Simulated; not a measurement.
# FeCO3: one candidate structure

Aim: relax FeCO3 from this start, cubic perovskite type (Pm-3m, No. 221), and see where it ends.

Computed with an electronic-structure code (DFT PBEsol, scalar-relativistic, plane waves, PAW, unless a step's input says otherwise).

## Step 1: The starting structure

Symmetry: Pm-3m, No. 221, cubic system. The conventional cell has a = 3.381 Å, b = 3.381 Å, c = 3.381 Å, α = 90.00°, β = 90.00°, γ = 90.00°. Fe (site symmetry m-3m) has 12 O at 2.39 Å in its first shell of neighbours. Around C (site symmetry m-3m) lie 6 O at 1.69 Å. O (site symmetry 4/mmm) is surrounded by 2 C at 1.69 Å and 4 Fe at 2.39 Å and 8 O at 2.39 Å.

Coordinates:

```cif
data_structure
_symmetry_space_group_name_H-M 'Pm-3m'
_symmetry_Int_Tables_number 221
_cell_length_a 3.3808
_cell_length_b 3.3808
_cell_length_c 3.3808
_cell_angle_alpha 90.000
_cell_angle_beta 90.000
_cell_angle_gamma 90.000
_cell_volume 38.64
loop_
_atom_site_label
_atom_site_type_symbol
_atom_site_symmetry_multiplicity
_atom_site_Wyckoff_symbol
_atom_site_fract_x
_atom_site_fract_y
_atom_site_fract_z
_atom_site_occupancy
Fe1 Fe 1 a 0.00000 0.00000 0.00000 1
C1 C 1 b 0.50000 0.50000 0.50000 1
O1 O 3 c 0.00000 0.50000 0.50000 1
```

## Step 2: Probe: one point at the start

Contents of input.yaml:

```yaml
crystal:
  lattice:
    - [3.3807620522, 0.0, 0.0]
    - [0.0, 3.3807620522, 0.0]
    - [0.0, 0.0, 3.3807620522]
  atoms:
    - { symbol: Fe, position: [0.0, 0.0, 0.0], spin: 4.0 }
    - { symbol: C, position: [0.5, 0.5, 0.5] }
    - { symbol: O, position: [0.0, 0.5, 0.5] }
    - { symbol: O, position: [0.5, 0.0, 0.5] }
    - { symbol: O, position: [0.5, 0.5, 0.0] }
basis:
  ecutwfc: 420
kpoints:
  mp_grid: { grid: [6, 6, 6] }
hamiltonian:
  xc: pbesol
scf:
  occupations: { method: gaussian, width: 0.1 }
  lower_state_search: "off"
output:
  forces: true
  stress: true
  eigenvalues: true
  populations: true
magnetization:
  spin_polarized: true
```

Started as:

```bash
$ dft run input.yaml --threads 1 --pin off --max-ram 2560MiB --backend cpu --events-out ev --progress --plain --runs-dir out
```

Output:

```text
[... 46 lines left out ...]
SCF 1 converged in 12 iterations: F = -6368.095264 eV  dr2 = 5.42e-8
SCF converged after 12 iterations
Magnetization: 4.7210 μB (21.3605 up, 16.6395 down)
Absolute magnetization: 4.7227 μB (∫|ρ↑−ρ↓|, with the PAW one-centre terms)
Spin contamination: 0.0154 ħ² per cell (⟨S²⟩ above its minimum at these occupations)
Per-site moments (μB) at R_I (Å): [(3.7937327888127634, 0.9861059062341171), (0.008666955834763358, 0.6972821732662501), (0.22262538047950967, 0.6972821732662501), (0.22262538047950903, 0.6972821732662501), (0.22262538047950944, 0.6972821732662501)]
Free energy (F): -6368.095264 eV
Harris-Foulkes:  -6368.095265 eV  (|F-HF|=4.08e-8)
Internal energy: -6368.081259 eV  (E = F + TS)
E sigma→0 (E₀):  -6368.088262 eV
Entropy (-TS):   -0.014006 eV (-2.801 meV/atom)
Fermi energy:    12.409739 eV
--- Per-component energies (eV) ---
  E_band       = -259.903486
  E_kinetic    = 939.368415
  E_local      = -3132.311346  (includes V_loc(G=0)·N_el)
  E_nonlocal   = 403.864085
  E_hartree    = 1211.918668
  E_xc         = -376.486104
  E_vxc        = -482.285175  (∫ρ·V_xc dr)
  E_paw        = -1888.073290  (= ΣΔE_a)
  E_vpaw       = -412.396905  (= ΣTr[D̂ρ^β])
  E_aug_tail   = 0.007424  (compensation charges beyond the density's cutoff)
  E_ewald      = -3526.675277
  E_core_change = 0.306166  (= ΣΔE_core)
  E_smearing   = -0.014006  (= −TS)
  E_closure    = -0.000000  (closes the sum)
  Σ components = -6368.095264   (vs F -6368.095264, Δ=0.00e0)
--- Forces (eV/Å), atoms counted from 1 ---
  atom   1  Fe    -0.00000000    -0.00000000     0.00000000
  atom   2  C      0.00000000    -0.00000000    -0.00000000
  atom   3  O      0.00000000     0.00000000     0.00000000
  atom   4  O     -0.00000000    -0.00000000     0.00000000
  atom   5  O      0.00000000    -0.00000000     0.00000000
  max |Σ_I F_I| component: 1.99e-29 eV/Å
--- Stress (GPa, compression-positive) ---
       -5.412832      -0.000000       0.000000
       -0.000000      -5.412832      -0.000000
        0.000000       0.000000      -5.412832
  P = ⅓ Tr σ = -5.4128 GPa (-54.128 kbar)
--- Band table (eV; the first three rows and the last of 40) ---
  k-point 0 ↑: bands = ["-77.8648", "-44.0056", "-44.0056", "-44.0056", "-10.6538", "-5.1505", "-5.1505", "2.4838", "2.4838", "2.4838", "8.0875", "8.3358", "8.3358", "8.4972", "8.4972", "8.4972", "9.8563", "9.8563", "9.8563", "9.9712", "9.9712", "9.9712", "15.0804", "22.2741", "22.2741", "22.2741"]
  k-point 1 ↑: bands = ["-77.8647", "-44.0073", "-44.0054", "-44.0054", "-10.4422", "-5.6598", "-5.1156", "2.5804", "2.5804", "2.7210", "7.7904", "8.2114", "8.2114", "8.3335", "8.4158", "8.5057", "9.6200", "9.6200", "9.8934", "10.3020", "10.3228", "10.3228", "15.9660", "21.1791", "22.1753", "22.1753"]
  k-point 2 ↑: bands = ["-77.8645", "-44.0107", "-44.0051", "-44.0051", "-9.8771", "-6.7473", "-5.0442", "2.7875", "2.7875", "3.2735", "7.0652", "7.4365", "7.9297", "7.9297", "8.5226", "8.5898", "8.9379", "8.9379", "10.8266", "10.9574", "10.9574", "11.8615", "17.5568", "18.6408", "21.8773", "22.0564"]
  k-point 19 ↓: bands = ["-73.4355", "-39.6757", "-39.6757", "-39.6757", "-6.6395", "-6.6395", "-6.6395", "-3.0429", "5.7313", "5.7313", "5.7313", "10.2921", "10.2921", "12.1844", "12.1844", "12.1844", "12.5942", "12.5942", "12.5942", "12.7224", "12.7224", "14.9943", "14.9943", "14.9943", "16.7957", "19.9758"]
--- Löwdin populations: 5 sites ---
  site symbol       q [e]    m [muB]
     0     Fe     14.6193     3.8409
     1      C      3.5348     0.0066
     2      O      6.5439     0.2893
     3      O      6.5439     0.2893
     4      O      6.5439     0.2893
  spilling = 0.005635 (of n_electrons = 38.000000)
```

Run time: 3.3 s. Hardware: 1 thread of Arm Neoverse V2, shared host; peak memory 0.3 GiB.

Per atom:

| atom | moment in the atom's sphere (μB) | Löwdin electrons |
| --- | --- | --- |
| Fe1 | 3.79 | 14.62 |
| C2 | 0.01 | 3.53 |
| O3 | 0.22 | 6.54 |
| O4 | 0.22 | 6.54 |
| O5 | 0.22 | 6.54 |

The Löwdin counts miss 0.21 of the 38 electrons, which the atomic orbitals do not span, so they are no charges.

The probe gives pressure -5.4 GPa, largest force 0.00 eV/Å, gap on this mesh none (metal). With stress or forces this large, a rough relaxation on a coarse mesh goes ahead of the careful one.

## Step 3: Rough relaxation on the coarse mesh

Contents of input.yaml:

```yaml
crystal:
  lattice:
    - [3.3807620522, 0.0, 0.0]
    - [0.0, 3.3807620522, 0.0]
    - [0.0, 0.0, 3.3807620522]
  atoms:
    - { symbol: Fe, position: [0.0, 0.0, 0.0], spin: 4.17 }
    - { symbol: C, position: [0.5, 0.5, 0.5] }
    - { symbol: O, position: [0.0, 0.5, 0.5], spin: 0.24 }
    - { symbol: O, position: [0.5, 0.0, 0.5], spin: 0.24 }
    - { symbol: O, position: [0.5, 0.5, 0.0], spin: 0.24 }
basis:
  ecutwfc: 420
kpoints:
  mp_grid: { grid: [6, 6, 6] }
hamiltonian:
  xc: pbesol
scf:
  occupations: { method: gaussian, width: 0.1 }
  lower_state_search: "off"
output:
  forces: true
  stress: true
  eigenvalues: true
  populations: true
magnetization:
  spin_polarized: true
relax:
  adjacent_minimum: "off"
  f_tol: 0.04
  max_steps: 70
  cell: { stress_tol: 0.4 }
```

Started as:

```bash
$ dft run input.yaml --threads 1 --pin off --max-ram 2560MiB --backend cpu --events-out ev --progress --plain --runs-dir out
```

Output:

```text
Warning: RAYON_NUM_THREADS=1 ignored (pool sized by the plan → 1); use --threads N
Engine: dft, aarch64-unknown-linux-gnu
Pseudopotentials: kind: paw
Pseudopotential: Fe, paw, valence charge 16, recommended cutoff 420 eV (normal), Fe.paw
Pseudopotential: C, paw, valence charge 4, recommended cutoff 420 eV (normal), C.paw
Pseudopotential: O, paw, valence charge 6, recommended cutoff 420 eV (normal), O.paw
Functional definition: PBEsol
  exchange = pbesol_x
  correlation = pbesol_c
Crystal: 5 atoms, lattice volume = 38.641 Å³
Basis set: ecut = 420 eV, 739 PW (Γ), exchange–correlation on 48×48×48 points (8 copies of the dense FFT grid, shifted against one another)
Bands: 27, of which v1, the nominal top of the filled ones, is band 19 counted from 1 (18 counted from 0)
Symmetry: 48 space group operations
Space group: Pm-3m (ITA 221), of the structure as read, at distance tolerance 3.4e-5 Å
Magnetic group: BNS 221.92 (UNI 1594), of the structure as read, at distance tolerance 3.4e-5 Å
k-points: 20 of 216
Non-local potential: Fe, projectors of the file, l = 0: 3, l = 1: 2, l = 2: 3, l = 3: 1
Non-local potential: C, projectors of the file, l = 0: 2, l = 1: 2, l = 2: 1
Non-local potential: O, projectors of the file, l = 0: 2, l = 1: 2, l = 2: 1
PAW form: soft (Blöchl's): semilocal exchange-correlation on the pseudo side does not see the compensation charge
PAW frozen core: Fe, regenerated for the run's functional, and the local potential with it (the file was generated under x = pbe(κ = 0.804, μ = 0.2195149727645171), c = pbe(β = 0.06672455060314922))
PAW frozen core: C, regenerated for the run's functional, and the local potential with it (the file was generated under x = pbe(κ = 0.804, μ = 0.2195149727645171), c = pbe(β = 0.06672455060314922))
PAW frozen core: O, regenerated for the run's functional, and the local potential with it (the file was generated under x = pbe(κ = 0.804, μ = 0.2195149727645171), c = pbe(β = 0.06672455060314922))
PAW one-centre angular grid: Fe, 590 points (default); XC on 64 Gauss nodes
PAW one-centre angular grid: C, 110 points (default); XC on 64 Gauss nodes
PAW one-centre angular grid: O, 110 points (default); XC on 64 Gauss nodes
Initial density: superposition of atomic densities (chi_scale 0.1, normalization cell, long waves kept (reshape's long-wave potential 0.01 eV rms))
Starting moments: Σ|m| = 4.89 μB on 4 of 5 sites
Initial wavefunctions: pseudopotential atomic-orbital guess
Functional: x = pbesol(κ = 0.804, μ = 0.12345679012345678), c = pbesol(β = 0.046)
SCF iter   1: F=—  HF=-6382.187649 eV  |F-HF|=—  |Δ(HF+E_count)|=         —  Δρ=5.42e-1 (↑1.17e-1 ↓5.42e-1)  dr2=1.69e2  dr2_m=1.92e1  M=1.480 μB ∫|m|=1.554 μB  β_m=0.30  ethr=3.10e-3  ⟨swp⟩=4.5  Hψ=3833  notcnv=0
preconditioner: auto → Kerker (q_TF=auto, 2.721 Å⁻¹)  [metal: Δε(μ)=0.006 eV  Ē_g=13.842 eV  σ=0.100 eV  W_gap=0.04  n_scr=18 (ndim 8)  ℏωp=32.7 eV  f_vac=0.000  D(μ)=4.44/eV (n_scr^D=80)]
spin=Collinear: Kerker preconditioning applied to the charge; magnetization (m = ρ↑ − ρ↓) channel mixes plain (no charge-response kernel on spin).
SCF iter   2: F=—  HF=-6372.529029 eV  |F-HF|=—  |Δ(HF+E_count)|=    9.66e0  Δρ=2.36e-1 (↑9.25e-2 ↓2.36e-1)  dr2=2.48e1  dr2_m=3.22e0  M=4.922 μB ∫|m|=4.992 μB  β_m=0.30  ethr=3.10e-3  ⟨swp⟩=3.9  Hψ=2825  notcnv=0  defer=86
preconditioner: auto → Resta (q_TF=auto, 2.721 Å⁻¹)  ε∞=6.8  [insulator: Δε(μ)=0.285 eV  Ē_g=13.538 eV  σ=0.100 eV  W_gap=0.52  n_scr=18 (ndim 8)  ℏωp=32.7 eV  f_vac=0.000  D(μ)=1.26/eV (n_scr^D=6)  ε∞_Penn≈6.8]
spin=Collinear: Resta preconditioning applied to the charge; magnetization (m = ρ↑ − ρ↓) channel mixes plain (no charge-response kernel on spin).
SCF iter   3: F=—  HF=-6368.551426 eV  |F-HF|=—  |Δ(HF+E_count)|=    3.98e0  Δρ=1.24e-1 (↑4.72e-2 ↓1.24e-1)  dr2=5.13e0  dr2_m=1.32e0  M=4.750 μB ∫|m|=4.758 μB  β_m=0.30  ethr=3.10e-3  ⟨swp⟩=3.0  Hψ=2527  notcnv=0  defer=101
SCF iter   4: F=—  HF=-6370.369796 eV  |F-HF|=—  |Δ(HF+E_count)|=    1.82e0  Δρ=2.73e-1 (↑8.86e-2 ↓2.73e-1)  dr2=4.91e1  dr2_m=3.87e0  M=2.523 μB ∫|m|=2.568 μB  β_m=0.30  ethr=3.10e-3  ⟨swp⟩=3.5  Hψ=2705  notcnv=0  defer=80
SCF iter   5: F=—  HF=-6367.872586 eV  |F-HF|=—  |Δ(HF+E_count)|=    2.50e0  Δρ=9.63e-2 (↑5.62e-2 ↓9.63e-2)  dr2=7.49e-1  dr2_m=2.00e0  M=4.750 μB ∫|m|=4.752 μB  β_m=1.00  ethr=3.10e-3  ⟨swp⟩=3.0  Hψ=2370  notcnv=0  defer=86
SCF iter   6: F=—  HF=-6367.804234 eV  |F-HF|=—  |Δ(HF+E_count)|=   6.84e-2  Δρ=3.46e-2 (↑2.17e-2 ↓3.46e-2)  dr2=1.14e0  dr2_m=1.59e-2  M=4.750 μB ∫|m|=4.763 μB  β_m=0.30  ethr=1.97e-3  ⟨swp⟩=2.5  Hψ=2003  notcnv=0  defer=73
SCF iter   7: F=—  HF=-6367.988967 eV  |F-HF|=—  |Δ(HF+E_count)|=   1.85e-1  Δρ=2.62e-2 (↑1.61e-2 ↓2.62e-2)  dr2=7.88e-1  dr2_m=9.79e-3  M=4.750 μB ∫|m|=4.769 μB  β_m=0.30  ethr=1.97e-3  ⟨swp⟩=1.6  Hψ=1133  notcnv=0  defer=73
Mixer restart at iter 7: flushing history
spin-set hold released at iteration 7 (site moments contracting): the magnetisation degrees of freedom join the quasi-Newton model from the next iteration; the mixer history was flushed
SCF iter   8: F=—  HF=-6368.027819 eV  |F-HF|=—  |Δ(HF+E_count)|=   3.89e-2  Δρ=3.43e-2 (↑7.28e-3 ↓3.43e-2)  dr2=3.94e-1  dr2_m=1.24e-1  M=4.558 μB ∫|m|=4.558 μB  β_m=0.26  ethr=1.97e-3  ⟨swp⟩=2.0  Hψ=1437  notcnv=0  defer=71
SCF iter   9: F=—  HF=-6368.037591 eV  |F-HF|=—  |Δ(HF+E_count)|=   9.77e-3  Δρ=9.14e-3 (↑7.58e-3 ↓9.14e-3)  dr2=1.36e-1  dr2_m=2.12e-3  M=4.749 μB ∫|m|=4.750 μB  β_m=0.29  ethr=1.04e-3  ⟨swp⟩=2.0  Hψ=1353  notcnv=0  defer=72
SCF iter  10: F=—  HF=-6368.078025 eV  |F-HF|=—  |Δ(HF+E_count)|=   4.04e-2  Δρ=3.84e-3 (↑3.84e-3 ↓1.69e-3)  dr2=5.83e-3  dr2_m=2.10e-3  M=4.713 μB ∫|m|=4.713 μB  β_m=0.35  ethr=3.57e-4  ⟨swp⟩=1.1  Hψ=1215  notcnv=0  defer=72
SCF iter  11: F=—  HF=-6368.095396 eV  |F-HF|=—  |Δ(HF+E_count)|=   1.74e-2  Δρ=7.16e-3 (↑1.78e-3 ↓7.16e-3)  dr2=2.23e-2  dr2_m=4.95e-3  M=4.685 μB ∫|m|=4.687 μB  β_m=0.35  ethr=1.53e-5  ⟨swp⟩=2.0  Hψ=1852  notcnv=0  defer=72
SCF iter  12: F=—  HF=-6368.095192 eV  |F-HF|=—  |Δ(HF+E_count)|=   2.04e-4  Δρ=2.05e-3 (↑6.24e-4 ↓2.05e-3)  dr2=1.52e-3  dr2_m=4.49e-4  M=4.713 μB ∫|m|=4.714 μB  β_m=0.51  ethr=1.53e-5  ⟨swp⟩=1.4  Hψ=1085  notcnv=0  defer=72
SCF iter  13: F=—  HF=-6368.095328 eV  |F-HF|=—  |Δ(HF+E_count)|=   1.36e-4  Δρ=7.28e-4 (↑2.71e-4 ↓7.28e-4)  dr2=2.96e-4  dr2_m=5.18e-5  M=4.724 μB ∫|m|=4.725 μB  β_m=0.62  ethr=3.99e-6  ⟨swp⟩=1.5  Hψ=1384  notcnv=0  defer=72
SCF iter  14: F=—  HF=-6368.095336 eV  |F-HF|=—  |Δ(HF+E_count)|=   8.04e-6  Δρ=7.31e-4 (↑1.75e-4 ↓7.31e-4)  dr2=2.93e-4  dr2_m=4.57e-5  M=4.724 μB ∫|m|=4.726 μB  β_m=0.81  ethr=7.80e-7  ⟨swp⟩=1.1  Hψ=1011  notcnv=0  defer=72
SCF iter  15: F=—  HF=-6368.095321 eV  |F-HF|=—  |Δ(HF+E_count)|=   1.49e-5  Δρ=2.71e-4 (↑6.42e-5 ↓2.71e-4)  dr2=4.00e-5  dr2_m=6.43e-6  M=4.722 μB ∫|m|=4.724 μB  β_m=0.64  ethr=7.71e-7  ⟨swp⟩=1.0  Hψ=1005  notcnv=0  defer=72
SCF iter  16: F=—  HF=-6368.095265 eV  |F-HF|=—  |Δ(HF+E_count)|=   5.62e-5  Δρ=5.53e-5 (↑1.94e-5 ↓5.53e-5)  dr2=1.96e-6  dr2_m=2.64e-7  M=4.721 μB ∫|m|=4.723 μB  β_m=0.80  ethr=1.05e-7  ⟨swp⟩=1.0  Hψ=1008  notcnv=0  defer=72
iter 17 did not close the SCF: its close was put off until two iterations running show no level that it waits for move by more than its bar (scf_convergence_deferred on its scf_iter line)
SCF iter  17: F=-6368.095265 eV  HF=-6368.095265 eV  |F-HF|=2.87e-8  |Δ(HF+E_count)|=   1.29e-7  Δρ=8.18e-6 (↑3.12e-6 ↓8.18e-6)  dr2=3.43e-8  dr2_m=5.12e-9  M=4.721 μB ∫|m|=4.723 μB  β_m=0.88  ethr=2.63e-10  ⟨swp⟩=8.0  Hψ=4448  notcnv=0
iter 18 did not close the SCF: its close was put off until two iterations running show no level that it waits for move by more than its bar (scf_convergence_deferred on its scf_iter line)
SCF iter  18: F=-6368.095265 eV  HF=-6368.095265 eV  |F-HF|=2.03e-8  |Δ(HF+E_count)|=   3.17e-9  Δρ=5.39e-6 (↑1.58e-6 ↓5.39e-6)  dr2=2.02e-8  dr2_m=1.50e-9  M=4.721 μB ∫|m|=4.723 μB  β_m=0.75  ethr=9.02e-11  ⟨swp⟩=1.9  Hψ=3138  notcnv=0
SCF iter  19: F=-6368.095265 eV  HF=-6368.095265 eV  |F-HF|=3.60e-9  |Δ(HF+E_count)|=   1.35e-9  Δρ=2.89e-6 (↑5.48e-7 ↓2.89e-6)  dr2=4.11e-9  dr2_m=5.77e-10  M=4.721 μB ∫|m|=4.723 μB  ethr=5.31e-11  ⟨swp⟩=2.0  Hψ=2870  notcnv=0
SCF 1 converged in 19 iterations: F = -6368.095265 eV  dr2 = 4.11e-9
relax step   1: F+E_penalty+E_count = -6368.09526453 eV  Δ(F+E_penalty+E_count) = +0.000e0 eV  max|allowed force component| = 1.941e-29 eV/Å  Δτ_max = 0.0000 Å  P = -5.413 GPa  Ω = 38.641 Å³  (19 SCF iters, dr2 threshold 1.00e-7 eV, accepted)
[... 16 lines left out ...]
relax step   2: F+E_penalty+E_count = -6368.11258345 eV  Δ(F+E_penalty+E_count) = -1.732e-2 eV  max|allowed force component| = 4.681e-30 eV/Å  Δτ_max = 0.0000 Å  P = -2.349 GPa  Ω = 38.096 Å³  energy of the carried Pulay correction = +4.084e-3 eV  (8 SCF iters, dr2 threshold 5.00e-7 eV, accepted)
[... 13 lines left out ...]
relax step   3: F+E_penalty+E_count = -6368.11859057 eV  Δ(F+E_penalty+E_count) = -6.007e-3 eV  max|allowed force component| = 1.762e-30 eV/Å  Δτ_max = 0.0000 Å  P = +0.073 GPa  Ω = 37.690 Å³  energy of the carried Pulay correction = +7.176e-3 eV  (8 SCF iters, dr2 threshold 5.00e-7 eV, accepted)
[... 12 lines left out ...]
relax step   4: F+E_penalty+E_count = -6368.11317983 eV  Δ(F+E_penalty+E_count) = +5.411e-3 eV  max|allowed force component| = 5.522e-30 eV/Å  Δτ_max = 0.0000 Å  P = -0.240 GPa  Ω = 37.690 Å³  stress off target by 2.40e-1 GPa  SCF on the basis re-selected at this cell (its energy is not comparable with the rows above)  (7 SCF iters)
basis re-selected at this cell: Δ(F+E_penalty+E_count) = +5.411e-3 eV, ΔP = -0.313 GPa vs the last step (what re-selecting the basis moved, of the pressure what is left beyond the Pulay correction that the steps carried, after the strain that the cell walked since its last selection, with what the two solves' SCF thresholds leave and, on support functions, any second-order correction that the steps lacked; it is no measure of the basis error at this ecutwfc). This SCF's stress stands 2.40e-1 GPa from its target on what of the cell is left free (relax.cell.stress_tol is 4.00e-1 GPa) and its largest allowed force component is 5.52e-30 eV/Å (relax.f_tol is 4.00e-2 eV/Å): within both
SCF converged after 7 iterations
Magnetization: 4.6916 μB (21.3458 up, 16.6542 down)
Absolute magnetization: 4.6933 μB (∫|ρ↑−ρ↓|, with the PAW one-centre terms)
Spin contamination: 0.0227 ħ² per cell (⟨S²⟩ above its minimum at these occupations)
Per-site moments (μB) at R_I (Å): [(3.7792964545347503, 0.9779486363240794), (0.004062195844884693, 0.6915141123968932), (0.2180178864024962, 0.6915141123968932), (0.21801788640249606, 0.6915141123968932), (0.21801788640249614, 0.6915141123968932)]
Free energy (F): -6368.113180 eV
Harris-Foulkes:  -6368.113180 eV  (|F-HF|=9.09e-12)
Internal energy: -6368.098438 eV  (E = F + TS)
E sigma→0 (E₀):  -6368.105809 eV
Entropy (-TS):   -0.014742 eV (-2.948 meV/atom)
Fermi energy:    12.919963 eV
--- Per-component energies (eV) ---
  E_band       = -244.671133
  E_kinetic    = 942.342880
  E_local      = -3091.118184  (includes V_loc(G=0)·N_el)
  E_nonlocal   = 404.070216
  E_hartree    = 1198.108817
  E_xc         = -377.258563
  E_vxc        = -483.326437  (∫ρ·V_xc dr)
  E_paw        = -1888.465549  (= ΣΔE_a)
  E_vpaw       = -412.865339  (= ΣTr[D̂ρ^β])
  E_aug_tail   = 0.007778  (compensation charges beyond the density's cutoff)
  E_ewald      = -3556.091998
  E_core_change = 0.306166  (= ΣΔE_core)
  E_smearing   = -0.014742  (= −TS)
  E_closure    = 0.000000  (closes the sum)
  Σ components = -6368.113180   (vs F -6368.113180, Δ=0.00e0)
--- Forces (eV/Å), atoms counted from 1 ---
  atom   1  Fe    -0.00000000    -0.00000000    -0.00000000
  atom   2  C     -0.00000000     0.00000000    -0.00000000
  atom   3  O     -0.00000000     0.00000000    -0.00000000
  atom   4  O      0.00000000    -0.00000000     0.00000000
  atom   5  O     -0.00000000    -0.00000000     0.00000000
  max |Σ_I F_I| component: 1.97e-30 eV/Å
--- Stress (GPa, compression-positive) ---
       -0.239644       0.000000      -0.000000
        0.000000      -0.239644      -0.000000
       -0.000000      -0.000000      -0.239644
  P = ⅓ Tr σ = -0.2396 GPa (-2.396 kbar)
--- Band table (eV; the first three rows and the last of 40) ---
  k-point 0 ↑: bands = ["-77.3363", "-43.4798", "-43.4798", "-43.4798", "-10.4923", "-4.7602", "-4.7602", "2.6895", "2.6895", "2.6895", "8.6535", "8.8379", "8.8379", "9.0051", "9.0051", "9.0051", "10.2574", "10.2574", "10.2574", "10.3852", "10.3852", "10.3852", "15.7812", "22.9960", "22.9960", "22.9960", "26.2711"]
[... 3 lines left out ...]
--- Relaxed structure (3 steps of the walk, 3 accepted, 1 SCFs on fresh bases) ---
  F+E_penalty+E_count = -6368.11317983 eV   max|allowed force component| = 5.522e-30 eV/Å   (the final SCF, on the basis selected at the relaxed cell)
  cell:  # Å, volume = 37.6896 Å³
    - [3.3527956964697854, 6.419766481290786e-35, 3.209883240645393e-34]
    - [6.419766481290786e-35, 3.3527956964697854, -3.209883240645393e-35]
    - [1.925929944387236e-34, -3.209883240645393e-35, 3.3527956964697854]
  atoms:
    - { symbol: Fe, position: [-9.309114808912556e-37, -2.9670485449740656e-38, 4.153867962599931e-37] }
    - { symbol: C, position: [0.5, 0.5, 0.5] }
    - { symbol: O, position: [-9.30911480910145e-37, 0.5, 0.5] }
    - { symbol: O, position: [0.5, 4.15386796261693e-37, 0.5] }
    - { symbol: O, position: [0.5, 0.5, -7.714326216276339e-37] }
--- Löwdin populations: 5 sites ---
  site symbol       q [e]    m [muB]
     0     Fe     14.6273     3.8292
     1      C      3.5263     0.0012
     2      O      6.5435     0.2853
     3      O      6.5435     0.2853
     4      O      6.5435     0.2853
  spilling = 0.005683 (of n_electrons = 38.000000)
```

It took 11 s on 1 thread of Arm Neoverse V2, shared host; peak memory 0.31 GiB.

Relaxation path:

```csv
step,E - E(step 1) (eV/cell),largest force component (eV/Å),pressure (GPa),volume (Å³)
1,0.0000,0.0000,-5.41,38.64
2,-0.0173,0.0000,-2.35,38.10
3,-0.0233,0.0000,0.07,37.69
4,-0.0179,0.0000,-0.24,37.69
```

Step 1 is the start. Step 4 repeats the geometry before it on a plane-wave basis chosen anew for that cell, so its energy need not be comparable with the rows above.

|  | before | after | change |
| --- | --- | --- | --- |
| a (Å) | 3.381 | 3.353 | -0.8 % |
| b (Å) | 3.381 | 3.353 | -0.8 % |
| c (Å) | 3.381 | 3.353 | -0.8 % |
| volume (Å³/atom) | 7.73 | 7.54 | -2.5 % |
| shortest distance (Å) | 1.690 | 1.676 | -0.8 % |
| space group (0.01 Å) | Pm-3m | Pm-3m | same |

The run keeps the 48 symmetry operations of the start, so it could not have lowered the symmetry.

Site by site:

| atom | moment in the atom's sphere (μB) | Löwdin electrons |
| --- | --- | --- |
| Fe1 | 3.78 | 14.63 |
| C2 | 0.00 | 3.53 |
| O3 | 0.22 | 6.54 |
| O4 | 0.22 | 6.54 |
| O5 | 0.22 | 6.54 |

The Löwdin counts miss 0.22 of the 38 electrons, which the atomic orbitals do not span, so they are no charges.

(Part 1 of 2 ends here.)
